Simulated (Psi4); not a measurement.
**B2PLYP/STO-3G (density fitting, density fitting for correlation, sweep point 1) run of KBr (SMILES [K][Br])**

Aim: the vertical singlet–triplet gap of KBr at B2PLYP/STO-3G (density fitting, density fitting for correlation, sweep point 1), from 2 runs. 

Program for the calculation: Psi4 1.11.

4 further runs of the same task are left out: 4 for a known fault of the program.

### 1 The molecule

The species is KBr (2 atoms), meant as a singlet with charge 0. As SMILES, `[K][Br]`. Geometry: relaxed at PBE0-D4/def2-TZVP.

Bond lengths: K1–Br2 2.848 Å.

### 2 A single-point energy at B2PLYP/STO-3G (density fitting, density fitting for correlation, sweep point 1)

The input, calc.in:

```
memory 1600 MB

molecule molecule1 {
  0 1
  K      1.227000    -0.459700     0.613400
  Br    -1.197500     0.399500    -0.609300
  symmetry c1
}

set globals {
  basis                STO-3G
  puream               true
  scf_type             df
  dft_radial_points    99
  dft_spherical_points 590
  num_frozen_docc      14
}

e_tot = energy('b2plyp')
```

Started as:

```bash
$ psi4 -n 1 calc.in calc.out
```

calc.out:

```text
[...]
  Running in c1 symmetry.
[...]
  Nuclear repulsion =  123.558984027660927
[...]
  Multiplicity = 1
[...]
  Nalpha       = 27
  Nbeta        = 27
[...]
    Number of basis functions: 31
[...]
   @DF-RKS iter   1: -3139.27024023937338   -1.37816e+00   4.90075e-03 DIIS/ADIIS
[...]
   @DF-RKS iter   6: -3139.33170794148509   -6.17824e-08   4.01451e-07 DIIS
[...]
    Orbital Energies [Eh]
    ---------------------
    Doubly Occupied:
       1A   -480.075479     2A   -129.817010     3A    -61.337580
       4A    -56.253398     5A    -56.251463     6A    -56.251463
       7A    -13.423659     8A    -10.744132     9A    -10.744132
      10A    -10.743450    11A     -8.245897    12A     -6.119458
      13A     -6.111171    14A     -6.111171    15A     -1.678632
      16A     -1.676323    17A     -1.676323    18A     -1.669709
      19A     -1.669701    20A     -1.496503    21A     -0.805366
      22A     -0.805366    23A     -0.803173    24A     -0.562557
      25A     -0.137981    26A     -0.115191    27A     -0.115191
[...]
  @DF-RKS Final Energy: -3139.33170794148509
   => Energetics <=
    Nuclear Repulsion Energy =            123.5589840276609266
    One-Electron Energy =               -4632.8329024748654774
    Two-Electron Energy =                1429.5450993244064648
    DFT Exchange-Correlation Energy =     -59.6028888186863881
    Empirical Dispersion Energy =           0.0000000000000000
    VV10 Nonlocal Energy =                  0.0000000000000000
    Total Energy =                      -3139.3317079414846376
[...]
 Multipole Moments:
 ------------------------------------------------------------------------------------
     Multipole            Electronic (a.u.)      Nuclear  (a.u.)        Total (a.u.)
 ------------------------------------------------------------------------------------
 L = 1.  Multiply by 2.5417464519 to convert [e a0] to [Debye]
 Dipole X            :          0.0000000            0.0000000            0.0000000
 Dipole Y            :         -0.0000000            0.0000000           -0.0000000
 Dipole Z            :         -2.8803146            6.1963981            3.3160835
 Magnitude           :                                                    3.3160835
[...]
```

Run time: 2.5 s. Hardware: 1 thread of AMD EPYC 9R14 (Zen 4), shared host; peak memory 0.27 GiB.

### 3 The triplet

The input, brk.inp:

```
memory 1.6 GB

molecule mol {
  0 3
  K      1.227000    -0.459700     0.613400
  Br    -1.197500     0.399500    -0.609300
  symmetry c1
}

set globals {
  basis STO-3G
  reference uks
  puream true
  scf_type df
  dft_radial_points 99
  dft_spherical_points 590
  num_frozen_docc 14
  maxiter 150
}

E = energy('b2plyp')
print_variables()
```

Started as:

```bash
$ psi4 brk.inp brk.out -n 1
```

brk.out:

```text
[...]
  Running in c1 symmetry.
[...]
  Nuclear repulsion =  123.558984027660927
[...]
  Multiplicity = 3
[...]
  Nalpha       = 28
  Nbeta        = 26
[...]
    Number of basis functions: 31
[...]
   @DF-UKS iter   1: -3139.20781718319085   -1.31573e+00   2.91786e-03 DIIS/ADIIS
[...]
   @DF-UKS iter   5: -3139.21118721583207   -2.53380e-07   8.43205e-07 DIIS
[...]
   @S^2 Observed:                2.000586749E+00
[...]
    Orbital Energies [Eh]
    ---------------------
    Alpha Occupied:
       1A   -480.362550     2A   -129.726718     3A    -61.617998
       4A    -56.537943     5A    -56.531620     6A    -56.530996
       7A    -13.338647     8A    -10.656088     9A    -10.655954
      10A    -10.655623    11A     -8.514362    12A     -6.397987
      13A     -6.376153    14A     -6.373200    15A     -1.953412
      16A     -1.949074    17A     -1.947247    18A     -1.932517
      19A     -1.932486    20A     -1.419328    21A     -0.787111
      22A     -0.725785    23A     -0.725119    24A     -0.720257
      25A     -0.366994    26A     -0.319178    27A     -0.308403
      28A     -0.001018
    Alpha Virtual:
[...]
  @DF-UKS Final Energy: -3139.21118721583207
   => Energetics <=
    Nuclear Repulsion Energy =            123.5589840276609266
    One-Electron Energy =               -4625.4120684584086121
    Two-Electron Energy =                1422.1589047727522939
    DFT Exchange-Correlation Energy =     -59.5170075578363935
    Empirical Dispersion Energy =           0.0000000000000000
    VV10 Nonlocal Energy =                  0.0000000000000000
    Total Energy =                      -3139.2111872158320693
[...]
 Multipole Moments:
 ------------------------------------------------------------------------------------
     Multipole            Electronic (a.u.)      Nuclear  (a.u.)        Total (a.u.)
 ------------------------------------------------------------------------------------
 L = 1.  Multiply by 2.5417464519 to convert [e a0] to [Debye]
 Dipole X            :          0.0000000            0.0000000            0.0000000
 Dipole Y            :         -0.0000000            0.0000000           -0.0000000
 Dipole Z            :         -7.2565322            6.1963981           -1.0601341
 Magnitude           :                                                    1.0601341
[...]
```

Wall time 2.5 s (1 thread of AMD EPYC 9R14 (Zen 4), shared host); peak memory 0.27 GiB.

### 4 Results

Level: B2PLYP/STO-3G (density fitting, density fitting for correlation, sweep point 1), 14 core orbitals frozen.

| quantity | value |
| --- | --- |
| singlet: total energy | -3139.33919 Eh |
| singlet: HOMO energy (SCF part's orbitals) | -3.13 eV |
| singlet: LUMO energy (SCF part's orbitals) | 2.11 eV |
| singlet: HOMO–LUMO gap (SCF part's orbitals) | 5.24 eV |
| triplet: total energy | -3139.21572 Eh |
| triplet: HOMO energy (SCF part's orbitals) (highest over α and β) | -0.03 eV |
| triplet: ⟨S²⟩ | 2.001 |
| vertical energy of the triplet above the singlet | 3.360 eV |

What this shows: At this shape the triplet lies 3.36 eV (77 kcal/mol) above the singlet. In a minimal basis such a difference can be off by several eV, whatever the method.
